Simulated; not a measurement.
# LaP: band gap under strain

How does strain move the band edges of LaP (rocksalt), and do the functionals agree on it? States: +4.4 % biaxial strain in x and y, z held; +4.5 % shear in the xy plane.

Program: an electronic-structure code. PAW datasets, plane waves. Computed at 0 K without zero-point motion; spin polarisation is off.

## 1. The system as given

The unstrained cell was relaxed with r2SCAN; in each strained cell the atoms were relaxed again with r2SCAN. Names of k-points are those of the unstrained zone, where strain can split equivalent points. First state: +4.4 % biaxial strain in x and y, z held.

The symmetry is I4/mmm (No. 139, tetragonal); a = 4.483 Å, c = 6.075 Å in the conventional setting, 30.53 Å³ an atom. Around La lie 6 P at 3.04–3.17 Å; around P lie 6 La at 3.04–3.17 Å.

The structure in full:

Space group I4/mmm (No. 139). a = 4.483 Å, b = 4.483 Å, c = 6.075 Å, α = 90.00°, β = 90.00°, γ = 90.00°
```tsv
atom	site	symmetry	x	y	z
La	2a	4/mmm	0.0000	0.0000	0.0000
P	2b	4/mmm	0.0000	0.0000	0.5000
```

## 2. +4.4 % biaxial strain in x and y, z held: PBE

input.yaml reads:

```yaml
crystal:
  lattice:
    - [0.0, 3.1701804211, 3.0374441133]
    - [3.1701804211, 0.0, 3.0374441133]
    - [3.1701804211, 3.1701804211, 0.0]
  atoms:
    - { symbol: La, position: [0.0, 0.0, 0.0] }
    - { symbol: P, position: [0.5, 0.5, 0.5] }
kpoints:
  mp_grid: { grid: [8, 8, 8] }
  band_path:
    path:
      - [0.0, 0.0, 0.0]
      - [0.5, 0.0, 0.5]
      - [0.625, 0.25, 0.625]
      - [0.375, 0.375, 0.75]
      - [0.5, 0.5, 0.5]
      - [0.5, 0.25, 0.75]
    npoints: 1
hamiltonian:
  xc: pbe
scf:
  occupations: { method: fermi_dirac, width: 0.02 }
  n_extra_bands: 4
output:
  forces: true
  stress: true
  eigenvalues: true
```

The run is started by

```sh
> dft run input.yaml --threads 4 --pin off --max-ram 3686MiB --backend cpu --events-out ev --progress --plain --runs-dir out
```

Log, cut to the lines that bear on the results:

```text
Warning: RAYON_NUM_THREADS=4 ignored (pool sized by the plan → 4); use --threads N
scf.n_extra_bands = 4 over 8 filled bands (N_el = 16.0): the run solves 12 bands
[...]
Pseudopotentials: kind: paw
Pseudopotential: La, paw, valence charge 11, recommended cutoff 420 eV (normal), La.paw
Pseudopotential: P, paw, valence charge 5, recommended cutoff 420 eV (normal), P.paw
Functional definition: PBE
[...]
Crystal: 2 atoms, lattice volume = 61.053 Å³
Basis set: ecut = 420 eV, 1211 PW (Γ), exchange–correlation on 60×60×60 points (8 copies of the dense FFT grid, shifted against one another)
Bands: 12, of which v1, the nominal top of the filled ones, is band 8 counted from 1 (7 counted from 0)
Symmetry: 16 space group operations
Space group: I4/mmm (ITA 139), of the structure as read, at distance tolerance 3.9e-5 Å
k-points: 59 of 512
[...]
SCF iter   1: F=—  HF=-7008.831117 eV  |F-HF|=—  |Δ(HF+E_count)|=         —  Δρ=9.08e-4  dr2=1.09e-3  ethr=1.77e-3  ⟨swp⟩=5.2  Hψ=3859  notcnv=0
[...]
SCF iter   6: F=-7008.830063 eV  HF=-7008.830063 eV  |F-HF|=3.18e-11  |Δ(HF+E_count)|=   1.09e-7  Δρ=4.84e-6  dr2=9.24e-9  ethr=6.25e-10  ⟨swp⟩=6.8  Hψ=3574  notcnv=0
[...]
NSCF: frozen V_eff on 6 k-points
SCF converged after 6 iterations
Free energy (F): -7008.830063 eV
[...]
E sigma→0 (E₀):  -7008.829969 eV
Entropy (-TS):   -0.000189 eV (-0.095 meV/atom)
Fermi energy:    7.881595 eV
[...]
--- Forces (eV/Å), atoms counted from 1 ---
  atom   1  La    -0.00000000     0.00000000    -0.00000000
  atom   2  P      0.00000000     0.00000000    -0.00000000
[...]
--- Stress (GPa, compression-positive) ---
       -6.681932       0.000000       0.000000
        0.000000      -6.681932       0.000000
        0.000000       0.000000      -2.984471
  P = ⅓ Tr σ = -5.4494 GPa (-54.494 kbar)
--- Band table (eV; the first three rows and the last of 59) ---
  k-point 0: bands = ["-24.4086", "-7.9341", "-7.9341", "-7.9275", "-1.1808", "7.7949", "7.7949", "7.8963", "9.4531", "9.4531", "9.7633", "10.0200"]
[...]
```

It took 2.5 s on 4 threads of an x86-64 CPU, shared host; peak memory 0.41 GiB.

With PBE the filled and empty bands touch: the gap is zero within 0.02 eV.

Levels at the named points, in eV from the top of band v (v: the last filled band by count, c: the next):

```tsv
point	v−1	v	c	c+1
Γ	-0.10	0.00	1.56	1.56
X	-0.37	-0.24	0.01	2.31
U	-1.29	-0.99	1.26	2.25
K	-1.02	-0.99	1.20	2.23
L	-1.61	-1.60	2.04	2.22
W	-1.20	-0.98	1.81	1.84
```

## 3. +4.4 % biaxial strain in x and y, z held: r2SCAN

input.yaml: that of step 2 with these lines changed.

```diff
@@ -20,3 +20,3 @@
 hamiltonian:
-  xc: pbe
+  xc: r2scan
 scf:
```

The run is started by

```sh
> dft run input.yaml --threads 4 --pin off --max-ram 3686MiB --backend cpu --events-out ev --progress --plain --runs-dir out
```

Log, cut to the lines that bear on the results:

```text
Warning: RAYON_NUM_THREADS=4 ignored (pool sized by the plan → 4); use --threads N
scf.n_extra_bands = 4 over 8 filled bands (N_el = 16.0): the run solves 12 bands
[...]
[... 1 set-up line as earlier in the session ...]
Pseudopotential: La, paw, valence charge 11, recommended cutoff 500 eV (meta_gga), La.paw
Pseudopotential: P, paw, valence charge 5, recommended cutoff 500 eV (meta_gga), P.paw
Functional definition: r2SCAN
[...]
Crystal: 2 atoms, lattice volume = 61.053 Å³
Basis set: ecut = 500 eV, 1543 PW (Γ), exchange–correlation on 144×144×144 points (64 copies of the dense FFT grid, shifted against one another)
Bands: 12, of which v1, the nominal top of the filled ones, is band 8 counted from 1 (7 counted from 0)
[... 2 set-up lines as earlier in the session ...]
k-points: 59 of 512
[...]
SCF iter   1: F=—  HF=-7027.357368 eV  |F-HF|=—  |Δ(HF+E_count)|=         —  Δρ=7.71e-3  dr2=7.18e-2  dr2_τ=5.98e-3  ethr=1.77e-3  ⟨swp⟩=5.3  Hψ=3971  notcnv=0
[...]
SCF iter   6: F=-7027.370684 eV  HF=-7027.370684 eV  |F-HF|=6.73e-9  |Δ(HF+E_count)|=   4.22e-7  Δρ=4.25e-6  dr2=4.43e-9  dr2_τ=2.29e-9  ethr=6.25e-10  ⟨swp⟩=7.6  Hψ=4240  notcnv=0
[...]
NSCF: frozen V_eff on 6 k-points
SCF converged after 6 iterations
Free energy (F): -7027.370684 eV
[...]
E sigma→0 (E₀):  -7027.370680 eV
Entropy (-TS):   -0.000007 eV (-0.003 meV/atom)
Fermi energy:    7.952687 eV
[...]
--- Forces (eV/Å), atoms counted from 1 ---
  atom   1  La    -0.00000000     0.00000000     0.00000000
  atom   2  P      0.00000000     0.00000000     0.00000000
[...]
--- Stress (GPa, compression-positive) ---
       -6.617547       0.000000       0.000000
        0.000000      -6.617547       0.000000
        0.000000       0.000000      -2.589771
  P = ⅓ Tr σ = -5.2750 GPa (-52.750 kbar)
--- Band table (eV; the first three rows and the last of 59) ---
  k-point 0: bands = ["-25.5368", "-8.6311", "-8.6311", "-8.6235", "-1.6316", "7.7411", "7.7411", "7.8528", "9.6562", "9.6562", "9.9728", "10.3464"]
[...]
```

Run time: 4.8 s. Hardware: 4 threads of an x86-64 CPU, shared host; peak memory 0.62 GiB.

The r2SCAN gap is 0.21 eV and indirect (Γ to (-0.50, -0.50, 0.00)), with 0.49 eV as the least direct one.

Stress along x, y, z: -6.62, -6.62, -2.59 GPa (compression positive).

## 4. +4.4 % biaxial strain in x and y, z held: HSE06

input.yaml: that of step 3 with these lines changed.

```diff
@@ -9,3 +9,3 @@
 kpoints:
-  mp_grid: { grid: [8, 8, 8] }
+  mp_grid: { grid: [6, 6, 6] }
   band_path:
@@ -20,3 +20,3 @@
 hamiltonian:
-  xc: r2scan
+  xc: hse06
 scf:
```

The run is started by

```sh
> dft run input.yaml --threads 4 --pin off --max-ram 3686MiB --backend cpu --events-out ev --progress --plain --runs-dir out
```

Log, cut to the lines that bear on the results:

```text
Warning: output.stress: scf.convergence.dr2_threshold = 1e-7 eV (the SCF's general default) is looser than the 2e-10 eV advised for a printed stress (1e-10 eV for each atom of the cell: 2). What an SCF threshold leaves in a stress goes as its square root, and in the free energy as the [...]
Warning: output.stress: scf.exx.energy_threshold = 1e-6 eV is looser than the 2e-8 eV advised for a stress under a hybrid functional (1e-8 eV for each atom of the cell: 2). Every SCF of the exchange loop can meet its threshold on dr2 while the loop round them stops early: no threshold on [...]
Warning: RAYON_NUM_THREADS=4 ignored (pool sized by the plan → 4); use --threads N
scf.n_extra_bands = 4 over 8 filled bands (N_el = 16.0): the run solves 12 bands
[...]
[... 3 set-up lines as earlier in the session ...]
Functional definition: HSE06
[...]
Crystal: 2 atoms, lattice volume = 61.053 Å³
Basis set: ecut = 420 eV, 1211 PW (Γ), exchange–correlation on 60×60×60 points (8 copies of the dense FFT grid, shifted against one another)
[...]
hybrid outer 2: dexx = +7.783e-7 eV, tail = 2.30e-8 eV, Δε = 3.94e-3 eV (about 1.37e-4 eV left of the loop's levels)
NSCF: frozen V_eff on 6 k-points
hybrid SCF converged: 2 outer / 11 inner (+10 warm-up), last move |dexx| = 7.78e-7 eV, tail = 2.30e-8 eV
Stability not checked: this state was not tested for a lower state beside it, because the functional holds exact exchange (a hybrid, or Hartree-Fock), whose exchange loop this test does not read (fock_operator; see scf.lower_state_search)
Free energy (F): -7014.063909 eV
Frozen-core exchange: fock
[...]
E sigma→0 (E₀):  -7014.063908 eV
Entropy (-TS):   -0.000003 eV (-0.002 meV/atom)
Fermi energy:    7.880093 eV
[...]
--- Forces (eV/Å), atoms counted from 1 ---
  atom   1  La    -0.00000000     0.00000000     0.00000000
  atom   2  P      0.00000000     0.00000000    -0.00000000
[...]
--- Stress (GPa, compression-positive) ---
       -7.290179       0.000000       0.000000
        0.000000      -7.290179       0.000000
        0.000000       0.000000      -3.333348
  P = ⅓ Tr σ = -5.9712 GPa (-59.712 kbar)
--- Band table (eV; the first three rows and the last of 30) ---
  k-point 0: bands = ["-27.2721", "-9.6455", "-9.6401", "-9.6401", "-2.5759", "7.6429", "7.6429", "7.7426", "9.7525", "9.7525", "10.0960", "10.4319"]
[...]
```

It took 2.3 min on 4 threads of an x86-64 CPU, shared host; peak memory 1.9 GiB.

The HSE06 gap is 0.30 eV and indirect (Γ to (-0.50, -0.50, 0.00)), with 0.70 eV as the least direct one.

(Part 1 of 2 ends here.)
